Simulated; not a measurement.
# B4OsW: one candidate structure, part 3 of 3

Aim: relax B4OsW from this start, BPO4 type (I-4, No. 82), and see where it ends.

DFT PBE, scalar-relativistic, plane waves, PAW.

### 4 Full relaxation

Input file input.yaml:

```yaml
crystal:
  lattice:
    - [-2.6010181903, 2.6010181903, 2.1782199573]
    - [2.6010181903, -2.6010181903, 2.1782199573]
    - [2.6010181903, 2.6010181903, -2.1782199573]
  atoms:
    - { symbol: B, position: [0.4226546481, 0.5773453519, 0.5] }
    - { symbol: B, position: [0.4226546481, 0.9226546481, 0.8453092961] }
    - { symbol: B, position: [0.0773453519, 0.9226546481, 0.5] }
    - { symbol: B, position: [0.0773453519, 0.5773453519, 0.1546907039] }
    - { symbol: Os, position: [0.75, 0.25, 0.5] }
    - { symbol: W, position: [0.0, 0.0, 0.0] }
basis:
  ecutwfc: 420
kpoints:
  mp_grid: { grid: [12, 12, 12] }
hamiltonian:
  xc: pbe
scf:
  occupations: { method: gaussian, width: 0.1 }
output:
  forces: true
  stress: true
  eigenvalues: true
relax:
  adjacent_minimum: "off"
  f_tol: 0.01
  max_steps: 80
  cell: { stress_tol: 0.05 }
```

Started as:

```sh
dft run input.yaml --threads 1 --pin off --max-ram 2560MiB --backend cpu --events-out ev --progress --plain --runs-dir out
```

Standard output:

```text
Warning: RAYON_NUM_THREADS=1 ignored (pool sized by the plan → 1); use --threads N
Engine: dft, aarch64-unknown-linux-gnu
Pseudopotentials: kind: paw
Pseudopotential: B, paw, valence charge 3, recommended cutoff 420 eV (normal), B.paw
Pseudopotential: Os, paw, valence charge 16, recommended cutoff 420 eV (normal), Os.paw
Pseudopotential: W, paw, valence charge 14, recommended cutoff 420 eV (normal), W.paw
Functional definition: PBE
  parameter kappa = 0.804
  parameter beta = 0.06672455060314922
  exchange = pbe_x(kappa = kappa, mu = beta*pi^2/3)
  correlation = pbe_c(beta = beta)
Crystal: 6 atoms, lattice volume = 58.945 Å³
Basis set: ecut = 420 eV, 1167 PW (Γ), exchange–correlation on 60×60×60 points (8 copies of the dense FFT grid, shifted against one another)
Bands: 27, of which v1, the nominal top of the filled ones, is band 21 counted from 1 (20 counted from 0)
Symmetry: 8 space group operations
Space group: I-4m2 (ITA 119), of the structure as read, at distance tolerance 3.9e-5 Å
k-points: 163 of 1728 (time reversal used)
Non-local potential: B, projectors of the file, l = 0: 2, l = 1: 2, l = 2: 1
Non-local potential: Os, projectors of the file, l = 0: 3, l = 1: 2, l = 2: 2, l = 3: 1
Non-local potential: W, projectors of the file, l = 0: 3, l = 1: 2, l = 2: 2, l = 3: 1
PAW form: soft (Blöchl's): semilocal exchange-correlation on the pseudo side does not see the compensation charge
PAW one-centre angular grid: B, 110 points (default); XC on 64 Gauss nodes
PAW one-centre angular grid: Os, 590 points (default); XC on 64 Gauss nodes
PAW one-centre angular grid: W, 590 points (default); XC on 64 Gauss nodes
Initial density: superposition of atomic densities (neutral atoms: chi_scale 0, normalization atom), corrected by the library's trained network
Initial wavefunctions: pseudopotential atomic-orbital guess
Functional: x = pbe(κ = 0.804, μ = 0.2195149727645171), c = pbe(β = 0.06672455060314922)
SCF iter   1: F=—  HF=-22391.883170 eV  |F-HF|=—  |Δ(HF+E_count)|=         —  Δρ=1.61e-2  dr2=1.01e-1  ethr=1.77e-3  ⟨swp⟩=5.9  Hψ=19206  notcnv=0
preconditioner: auto → Kerker (q_TF=auto, 2.578 Å⁻¹)  [metal: Δε(μ)=0.011 eV  Ē_g=8.201 eV  σ=0.100 eV  W_gap=0.06  n_scr=16 (ndim 8)  ℏωp=24.7 eV  f_vac=0.000  D(μ)=2.41/eV (n_scr^D=16)]
SCF iter   2: F=—  HF=-22391.861624 eV  |F-HF|=—  |Δ(HF+E_count)|=   2.15e-2  Δρ=8.77e-3  dr2=3.28e-2  ethr=2.40e-4  ⟨swp⟩=1.0  Hψ=5705  notcnv=0
SCF iter   3: F=—  HF=-22391.851996 eV  |F-HF|=—  |Δ(HF+E_count)|=   9.63e-3  Δρ=1.05e-3  dr2=5.60e-4  ethr=7.82e-5  ⟨swp⟩=3.0  Hψ=7498  notcnv=0
SCF iter   4: F=—  HF=-22391.851934 eV  |F-HF|=—  |Δ(HF+E_count)|=   6.22e-5  Δρ=2.15e-4  dr2=4.80e-5  ethr=1.33e-6  ⟨swp⟩=2.5  Hψ=7462  notcnv=0
SCF iter   5: F=—  HF=-22391.851931 eV  |F-HF|=—  |Δ(HF+E_count)|=   2.67e-6  Δρ=8.64e-5  dr2=5.18e-6  ethr=1.14e-7  ⟨swp⟩=2.6  Hψ=6249  notcnv=0
SCF iter   6: F=—  HF=-22391.851933 eV  |F-HF|=—  |Δ(HF+E_count)|=   1.69e-6  Δρ=1.84e-5  dr2=2.33e-7  ethr=1.23e-8  ⟨swp⟩=2.1  Hψ=6063  notcnv=0
SCF iter   7: F=-22391.851933 eV  HF=-22391.851933 eV  |F-HF|=5.71e-10  |Δ(HF+E_count)|=   8.95e-8  Δρ=3.86e-6  dr2=5.99e-9  ethr=2.38e-10  ⟨swp⟩=9.7  Hψ=19266  notcnv=0
SCF 1 converged in 7 iterations: F = -22391.851933 eV  dr2 = 5.99e-9
relax step   1: F+E_penalty+E_count = -22391.85193264 eV  Δ(F+E_penalty+E_count) = +0.000e0 eV  max|allowed force component| = 1.559e-2 eV/Å  Δτ_max = 0.0000 Å  P = +0.017 GPa  Ω = 58.945 Å³  (7 SCF iters, dr2 threshold 1.00e-7 eV, accepted)
Crystal: 6 atoms, lattice volume = 58.948 Å³
Initial density: handed on by an earlier stage of this run
Initial wavefunctions: those handed on with the density
iter 1 solved again at ethr=6.51e-8 eV; its pass at ethr=3.10e-3 eV (dr2=2.74e-5 eV) is discarded
SCF iter   1: F=—  HF=-22391.852003 eV  |F-HF|=—  |Δ(HF+E_count)|=         —  Δρ=1.56e-4  dr2=2.74e-5  ethr=6.51e-8  ⟨swp⟩=2.4  Hψ=21245  notcnv=0
preconditioner: auto → Kerker (q_TF=auto, 2.578 Å⁻¹)  [metal: Δε(μ)=0.020 eV  Ē_g=8.198 eV  σ=0.100 eV  W_gap=0.11  n_scr=16 (ndim 8)  ℏωp=24.7 eV  f_vac=0.000  D(μ)=2.45/eV (n_scr^D=16)]
SCF iter   2: F=—  HF=-22391.851998 eV  |F-HF|=—  |Δ(HF+E_count)|=   4.53e-6  Δρ=9.14e-5  dr2=9.50e-6  ethr=6.51e-8  ⟨swp⟩=1.0  Hψ=4401  notcnv=0
SCF iter   3: F=—  HF=-22391.851995 eV  |F-HF|=—  |Δ(HF+E_count)|=   3.13e-6  Δρ=1.21e-5  dr2=1.33e-7  ethr=2.26e-8  ⟨swp⟩=2.0  Hψ=6222  notcnv=0
iter 4 did not close the SCF: its close was put off for the readings that it lacked (scf_convergence_deferred on its scf_iter line)
SCF iter   4: F=-22391.851995 eV  HF=-22391.851995 eV  |F-HF|=1.85e-9  |Δ(HF+E_count)|=   3.80e-8  Δρ=3.26e-6  dr2=4.60e-9  ethr=3.15e-10  ⟨swp⟩=2.0  Hψ=6416  notcnv=0
iter 5 did not close the SCF: its close was put off for the readings that it lacked (scf_convergence_deferred on its scf_iter line)
SCF iter   5: F=-22391.851995 eV  HF=-22391.851995 eV  |F-HF|=1.09e-11  |Δ(HF+E_count)|=  2.11e-10  Δρ=3.68e-7  dr2=4.68e-11  ethr=1.10e-11  ⟨swp⟩=2.1  Hψ=6227  notcnv=0
SCF iter   6: F=-22391.851995 eV  HF=-22391.851995 eV  |F-HF|=0.00e0  |Δ(HF+E_count)|=  2.18e-11  Δρ=5.41e-8  dr2=1.31e-12  ethr=1.00e-12  ⟨swp⟩=1.5  Hψ=9675  notcnv=0
SCF 2 converged in 6 iterations: F = -22391.851995 eV  dr2 = 1.31e-12
relax step   2: F+E_penalty+E_count = -22391.85199530 eV  Δ(F+E_penalty+E_count) = -6.266e-5 eV  max|allowed force component| = 8.414e-3 eV/Å  Δτ_max = 0.0007 Å  P = +0.059 GPa  Ω = 58.948 Å³  energy of the carried Pulay correction = -3.697e-6 eV  (6 SCF iters, dr2 threshold 4.37e-8 eV, accepted)
Crystal: 6 atoms, lattice volume = 58.968 Å³
iter 1 solved again at ethr=1.08e-7 eV; its pass at ethr=3.10e-3 eV (dr2=4.54e-5 eV) is discarded
SCF iter   1: F=—  HF=-22391.852001 eV  |F-HF|=—  |Δ(HF+E_count)|=         —  Δρ=1.94e-4  dr2=4.50e-5  ethr=1.08e-7  ⟨swp⟩=1.1  Hψ=17870  notcnv=0
preconditioner: auto → Kerker (q_TF=auto, 2.578 Å⁻¹)  [metal: Δε(μ)=0.020 eV  Ē_g=8.196 eV  σ=0.100 eV  W_gap=0.11  n_scr=16 (ndim 8)  ℏωp=24.7 eV  f_vac=0.000  D(μ)=2.45/eV (n_scr^D=16)]
SCF iter   2: F=—  HF=-22391.851995 eV  |F-HF|=—  |Δ(HF+E_count)|=   6.33e-6  Δρ=1.11e-4  dr2=1.55e-5  ethr=1.07e-7  ⟨swp⟩=1.0  Hψ=4401  notcnv=0
SCF iter   3: F=—  HF=-22391.851987 eV  |F-HF|=—  |Δ(HF+E_count)|=   7.50e-6  Δρ=1.29e-5  dr2=1.49e-7  ethr=3.68e-8  ⟨swp⟩=2.0  Hψ=6184  notcnv=0
SCF iter   4: F=—  HF=-22391.851988 eV  |F-HF|=—  |Δ(HF+E_count)|=   2.74e-7  Δρ=3.24e-6  dr2=7.33e-9  ethr=3.54e-10  ⟨swp⟩=2.0  Hψ=6461  notcnv=0
iter 5 did not close the SCF: its close was put off for the readings that it lacked (scf_convergence_deferred on its scf_iter line)
SCF iter   5: F=-22391.851988 eV  HF=-22391.851988 eV  |F-HF|=4.73e-11  |Δ(HF+E_count)|=  6.55e-11  Δρ=7.86e-7  dr2=6.60e-10  ethr=1.75e-11  ⟨swp⟩=2.6  Hψ=6649  notcnv=0
SCF iter   6: F=-22391.851988 eV  HF=-22391.851988 eV  |F-HF|=3.64e-12  |Δ(HF+E_count)|=  8.73e-11  Δρ=2.99e-7  dr2=8.19e-11  ethr=1.57e-12  ⟨swp⟩=2.0  Hψ=12884  notcnv=0
SCF 3 converged in 6 iterations: F = -22391.851988 eV  dr2 = 8.19e-11
relax step   3: F+E_penalty+E_count = -22391.85198776 eV  Δ(F+E_penalty+E_count) = +7.540e-6 eV  max|allowed force component| = 8.930e-4 eV/Å  Δτ_max = 0.0007 Å  P = -0.035 GPa  Ω = 58.968 Å³  energy of the carried Pulay correction = -2.759e-5 eV  (6 SCF iters, dr2 threshold 9.39e-9 eV, accepted)
Initial wavefunctions: pseudopotential atomic-orbital guess (no wavefunctions were taken with the density)
iter 1 solved again at ethr=4.53e-8 eV; its pass at ethr=3.10e-3 eV (dr2=1.90e-5 eV) is discarded
SCF iter   1: F=—  HF=-22391.852009 eV  |F-HF|=—  |Δ(HF+E_count)|=         —  Δρ=3.03e-6  dr2=1.00e-9  ethr=4.53e-8  ⟨swp⟩=3.7  Hψ=31661  notcnv=0
eigensolver tolerance schedule: the retry pair's looser diagonalisation over-reported the residual by 19030.33 of it (diagonalisation noise at 0.39 of the residual, at the tolerance the schedule requests for it); recorded, not acted on — ethr = c·dr2/N_el stays at c = 1.0e-1
SCF iter   2: F=—  HF=-22391.852012 eV  |F-HF|=—  |Δ(HF+E_count)|=   2.64e-6  Δρ=1.58e-6  dr2=1.88e-10  ethr=2.38e-12  ⟨swp⟩=4.0  Hψ=12110  notcnv=0
iter 3 did not close the SCF: its close was put off for the readings that it lacked (scf_convergence_deferred on its scf_iter line)
SCF iter   3: F=-22391.852012 eV  HF=-22391.852012 eV  |F-HF|=1.82e-11  |Δ(HF+E_count)|=  6.55e-10  Δρ=3.24e-7  dr2=1.80e-11  ethr=1.00e-12  ⟨swp⟩=2.0  Hψ=6540  notcnv=0
iter 4 did not close the SCF: its close was put off for the readings that it lacked (scf_convergence_deferred on its scf_iter line)
SCF iter   4: F=-22391.852012 eV  HF=-22391.852012 eV  |F-HF|=0.00e0  |Δ(HF+E_count)|=  2.18e-11  Δρ=8.04e-8  dr2=6.13e-12  ethr=1.00e-12  ⟨swp⟩=1.0  Hψ=4401  notcnv=0
iter 5 did not close the SCF: its close was put off for the readings that it lacked (scf_convergence_deferred on its scf_iter line)
SCF iter   5: F=-22391.852012 eV  HF=-22391.852012 eV  |F-HF|=7.28e-12  |Δ(HF+E_count)|=  3.64e-12  Δρ=3.16e-8  dr2=1.04e-12  ethr=1.00e-12  ⟨swp⟩=1.0  Hψ=4401  notcnv=0
iter 6 did not close the SCF: its close was put off for the readings that it lacked (scf_convergence_deferred on its scf_iter line)
SCF iter   6: F=-22391.852012 eV  HF=-22391.852012 eV  |F-HF|=0.00e0  |Δ(HF+E_count)|=  3.64e-12  Δρ=1.14e-8  dr2=1.44e-13  ethr=1.00e-12  ⟨swp⟩=1.0  Hψ=4401  notcnv=0
SCF iter   7: F=-22391.852012 eV  HF=-22391.852012 eV  |F-HF|=3.64e-12  |Δ(HF+E_count)|=  7.28e-12  Δρ=1.71e-9  dr2=1.37e-15  ethr=1.00e-12  ⟨swp⟩=1.8  Hψ=10016  notcnv=0
SCF 4 converged in 7 iterations: F = -22391.852012 eV  dr2 = 1.37e-15
relax step   4: F+E_penalty+E_count = -22391.85201209 eV  Δ(F+E_penalty+E_count) = -2.433e-5 eV  max|allowed force component| = 8.775e-4 eV/Å  Δτ_max = 0.0000 Å  P = -0.035 GPa  Ω = 58.968 Å³  stress off target by 3.64e-2 GPa  SCF on the basis re-selected at this cell (its energy is not comparable with the rows above)  (7 SCF iters)
basis re-selected at this cell: Δ(F+E_penalty+E_count) = -2.433e-5 eV, ΔP = +0.000 GPa vs the last step (what re-selecting the basis moved, of the pressure what is left beyond the Pulay correction that the steps carried, after the strain that the cell walked since its last selection, with what the two solves' SCF thresholds leave and, on support functions, any second-order correction that the steps lacked; it is no measure of the basis error at this ecutwfc). This SCF's stress stands 3.64e-2 GPa from its target on what of the cell is left free (relax.cell.stress_tol is 5.00e-2 GPa) and its largest allowed force component is 8.78e-4 eV/Å (relax.f_tol is 1.00e-2 eV/Å): within both
SCF converged after 7 iterations
Free energy (F): -22391.852012 eV
Harris-Foulkes:  -22391.852012 eV  (|F-HF|=3.64e-12)
Internal energy: -22391.839762 eV  (E = F + TS)
E sigma→0 (E₀):  -22391.845887 eV
Entropy (-TS):   -0.012250 eV (-2.042 meV/atom)
Fermi energy:    17.145719 eV
--- Per-component energies (eV) ---
  E_band       = -244.778279
  E_kinetic    = 1206.967424
  E_local      = -2182.170037  (includes V_loc(G=0)·N_el)
  E_nonlocal   = 43.898892
  E_hartree    = 854.145307
  E_xc         = -662.793733
  E_vxc        = -676.250678  (∫ρ·V_xc dr)
  E_paw        = -17888.740395  (= ΣΔE_a)
  E_vpaw       = -345.514356  (= ΣTr[D̂ρ^β])
  E_aug_tail   = -0.000139  (compensation charges beyond the density's cutoff)
  E_ewald      = -3763.147080
  E_smearing   = -0.012250  (= −TS)
  E_closure    = 0.000000  (closes the sum)
  Σ components = -22391.852012   (vs F -22391.852012, Δ=0.00e0)
--- Forces (eV/Å), atoms counted from 1 ---
  atom   1  B      0.00087752    -0.00087752     0.00000000
  atom   2  B     -0.00087752    -0.00087752     0.00000000
  atom   3  B     -0.00087752     0.00087752     0.00000000
  atom   4  B      0.00087752     0.00087752     0.00000000
  atom   5  Os    -0.00000000     0.00000000     0.00000000
  atom   6  W      0.00000000     0.00000000     0.00000000
  max |Σ_I F_I| component: 1.06e-16 eV/Å
--- Stress (GPa, compression-positive) ---
       -0.036364       0.000000      -0.000000
        0.000000      -0.036364       0.000000
       -0.000000       0.000000      -0.031447
  P = ⅓ Tr σ = -0.0347 GPa (-0.347 kbar)
--- Band table (eV; the first three rows and the last of 163) ---
  k-point 0: bands = ["-69.5081", "-56.6619", "-29.0261", "-28.9112", "-28.9112", "-21.1595", "-21.1595", "-20.9301", "3.0149", "8.7390", "9.8264", "10.5151", "10.5151", "11.8203", "11.8203", "11.9939", "14.3374", "14.8443", "14.8443", "16.0095", "16.0225", "17.9534", "18.7306", "20.5737", "20.5737", "22.9173", "23.0621"]
  k-point 1: bands = ["-69.5081", "-56.6619", "-29.0263", "-28.9112", "-28.9111", "-21.1605", "-21.1597", "-20.9299", "3.0861", "8.6777", "9.4647", "10.5336", "11.0730", "11.7149", "11.8296", "12.0479", "14.1278", "14.4967", "15.0764", "15.9700", "16.1645", "17.8809", "18.7361", "20.5386", "20.5403", "22.6785", "23.1558"]
  k-point 2: bands = ["-69.5080", "-56.6620", "-29.0268", "-28.9114", "-28.9108", "-21.1634", "-21.1603", "-20.9293", "3.2938", "8.3251", "9.3265", "10.5778", "11.4132", "11.8899", "11.9760", "12.1767", "13.7391", "13.8597", "15.2448", "15.9760", "16.3893", "17.7231", "18.7369", "20.4659", "20.5336", "22.2222", "22.6699"]
  k-point 162: bands = ["-69.5080", "-56.6620", "-29.0285", "-28.9175", "-28.9175", "-21.1612", "-21.1612", "-20.9329", "4.9567", "8.7852", "8.7852", "9.2505", "10.3575", "12.0072", "13.4287", "13.4784", "13.7110", "13.7110", "14.0669", "14.0669", "16.6271", "16.8491", "18.7599", "19.8092", "20.2109", "20.2109", "21.3454"]
--- Relaxed structure (3 steps of the walk, 3 accepted, 1 SCFs on fresh bases) ---
  F+E_penalty+E_count = -22391.85201209 eV   max|allowed force component| = 8.775e-4 eV/Å   (the final SCF, on the basis selected at the relaxed cell)
  cell:  # Å, volume = 58.9685 Å³
    - [-2.600374430267793, 2.600374430267793, 2.1801580443143402]
    - [2.600374430267793, -2.600374430267793, 2.1801580443143402]
    - [2.600374430267793, 2.600374430267793, -2.1801580443143402]
  atoms:
    - { symbol: B, position: [0.42284223376347596, 0.577157766236524, 0.5] }
    - { symbol: B, position: [0.42284223376347596, 0.9228422337634761, 0.8456844675269519] }
    - { symbol: B, position: [0.07715776623652396, 0.9228422337634761, 0.5] }
    - { symbol: B, position: [0.07715776623652396, 0.577157766236524, 0.154315532473048] }
    - { symbol: Os, position: [0.7500000000000001, 0.24999999999999994, 0.5000000000000001] }
    - { symbol: W, position: [-9.210167314278564e-36, -6.474409105526652e-35, -5.553392374098795e-35] }
```

Wall time 99 s (1 thread of Arm Neoverse V2, shared host); peak memory 0.54 GiB.

Relaxation path:

| step | energy from step 1 (eV/cell) | largest force component (eV/Å) | pressure (GPa) | volume (Å³) |
| --- | --- | --- | --- | --- |
| 1 | 0.0000 | 0.0156 | 0.02 | 58.95 |
| 2 | -0.0001 | 0.0084 | 0.06 | 58.95 |
| 3 | -0.0001 | 0.0009 | -0.03 | 58.97 |
| 4 | -0.0001 | 0.0009 | -0.03 | 58.97 |

Step 1 is the start. Step 4 repeats the geometry before it on a plane-wave basis chosen anew for that cell, so its energy need not be comparable with the rows above.

Lengths and angles in the start's conventional setting:

|  | before | after | change |
| --- | --- | --- | --- |
| a (Å) | 5.202 | 5.201 | 0.0 % |
| b (Å) | 5.202 | 5.201 | 0.0 % |
| c (Å) | 4.356 | 4.360 | +0.1 % |
| volume (Å³/atom) | 9.82 | 9.83 | 0.0 % |
| shortest distance (Å) | 1.796 | 1.798 | +0.1 % |
| space group (0.01 Å) | I-4m2 | I-4m2 | same |

The run keeps the 8 symmetry operations of the start, so it could not have lowered the symmetry.

### 5 Variant: dispersion d3bjatm, chi_scale 0.3, lower_state_search standard

Input file input.yaml:

```yaml
crystal:
  lattice:
    - [-2.6003744303, 2.6003744303, 2.1801580443]
    - [2.6003744303, -2.6003744303, 2.1801580443]
    - [2.6003744303, 2.6003744303, -2.1801580443]
  atoms:
    - { symbol: B, position: [0.4228422338, 0.5771577662, 0.5] }
    - { symbol: B, position: [0.4228422338, 0.9228422338, 0.8456844675] }
    - { symbol: B, position: [0.0771577662, 0.9228422338, 0.5] }
    - { symbol: B, position: [0.0771577662, 0.5771577662, 0.1543155325] }
    - { symbol: Os, position: [0.75, 0.25, 0.5] }
    - { symbol: W, position: [0.0, 0.0, 0.0] }
basis:
  ecutwfc: 420
kpoints:
  mp_grid: { grid: [12, 12, 12] }
hamiltonian:
  xc: pbe
  dispersion: d3bjatm
scf:
  occupations: { method: gaussian, width: 0.1 }
  initial_density: { chi_scale: 0.3 }
  lower_state_search: standard
output:
  forces: true
  eigenvalues: true
  stress: true
```

Started as:

```sh
dft run input.yaml --threads 1 --pin off --max-ram 2560MiB --backend cpu --events-out ev --progress --plain --runs-dir out
```

Standard output, cut to the lines that bear on the results:

```text
Warning: RAYON_NUM_THREADS=1 ignored (pool sized by the plan → 1); use --threads N
[...]
[... 5 set-up lines as earlier in the session ...]
[...]
Crystal: 6 atoms, lattice volume = 58.968 Å³
[...]
  atom   3  B      0.00441400    -0.00441400     0.00000000
  atom   4  B     -0.00441400    -0.00441400     0.00000000
  atom   5  Os    -0.00000000    -0.00000000     0.00000000
  atom   6  W      0.00000000     0.00000000    -0.00000000
[...]
--- Stress (GPa, compression-positive) ---
       -5.011554       0.000000      -0.000000
        0.000000      -5.011554       0.000000
       -0.000000       0.000000      -4.811064
  P = ⅓ Tr σ = -4.9447 GPa (-49.447 kbar)
--- Band table (eV; the first three rows and the last of 163) ---
[... band rows left out ...]
[...]
```

Run time: 26 s. Hardware: 1 thread of Arm Neoverse V2, shared host; peak memory 0.5 GiB.

```tsv
run	ending	energy change	pressure (GPa)	gap (eV)	force (eV/Å)	cycles	time
step 4	converged	0	0.0	0.00	0.00	-	99 s
variant	converged	-328.3 meV/atom (offset of the dispersion model)	-4.9	0.00	0.01	8	26 s
```

Changing the dispersion term, start and search for lower states moves the energy by -328.3 meV/atom, and the pressure goes from 0.0 to -4.9 GPa.

### 6 Results

This closing draws on all 3 parts. Changes of volume or cell count from the first structure of part 1.

Formation energies count from the elements, computed with the same settings in runs not shown here.

| quantity | value |
| --- | --- |
| cell (conventional) | a = 5.201 Å, b = 5.201 Å, c = 4.360 Å, α = 90.00°, β = 90.00°, γ = 90.00° |
| space group | I-4m2 (No. 119) |
| volume | 9.83 Å³/atom |
| gap on the mesh | none (metal) |
| formation energy from the elements | +0.197 eV/atom |

**Reading.** The structure ended in another space group than at the start: I-4 to I-4m2. The formation energy of +0.20 eV/atom is positive, so the elements lie lower than this structure; another structure of the compound can lie lower. The runs treat Os, W without spin-orbit coupling. Where forces pass 15 eV/Å atoms stand far too close, the PAW spheres overlap strongly and those numbers are rough.
